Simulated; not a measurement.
# KNaCl2: the cost of one run

Program: an electronic-structure code. Level of theory: DFT PBE, scalar-relativistic, plane waves, PAW. These are calculated values, not measurements.

### 1 Starting point

It takes space group R-3m (No. 166, trigonal). The conventional cell has a = 4.173 Å, b = 4.173 Å, c = 20.848 Å, α = 90.00°, β = 90.00°, γ = 120.00°. K (site symmetry -3m) has 6 Cl at 3.09 Å as nearest neighbours. Around Na (site symmetry -3m) lie 6 Cl at 2.86 Å. Cl (site symmetry 3m) is surrounded by 3 Na at 2.86 Å and 3 K at 3.09 Å.

Coordinates:

```xyz
4
Lattice="2.0863 1.2045 6.9495 -2.0863 1.2045 6.9495 0.0000 -2.4091 6.9495" Properties=species:S:1:pos:R:3 pbc="T T T"
K     0.0000    0.0000   10.4242
Na    2.0863    1.2045    6.9495
Cl    0.0000    0.0000   15.4376
Cl    0.0000    0.0000    5.4109
```

The structure comes from the Materials Project (structure only).

### 2 A distortion of lower symmetry

What differs from the listed cell: strain xx, yy, zz, yz, xz, xy = -0.3, +1.2, -0.4, +0.2, +0.0, +0.0 %; atoms moved by 0.03 Å root mean square, at most 0.04 Å.

File input.yaml:

```yaml
crystal:
  lattice:
    - [2.0809794686, 1.2338594123, 6.9234375046]
    - [-2.0809794686, 1.2338594123, 6.9234375046]
    - [0.0, -2.4218521978, 6.9154875559]
  atoms:
    - { symbol: K, position: [0.4997452913, 0.5002547087, 0.5] }
    - { symbol: Na, position: [0.0064245218, -0.0064245218, 0.0] }
    - { symbol: Cl, position: [0.7411842761, 0.7473540892, 0.730753089] }
    - { symbol: Cl, position: [0.2526459108, 0.2588157239, 0.269246911] }
basis:
  ecutwfc: 420
kpoints:
  mp_grid: { grid: [6, 6, 6] }
hamiltonian:
  xc: pbe
scf:
  occupations: { method: gaussian, width: 0.02 }
output:
  forces: true
  stress: true
  eigenvalues: true
```

Q: Estimate wall time and peak memory on 1 thread of an x86-64 CPU, shared host.

About 7.2 s, with a peak of 0.45 GiB.
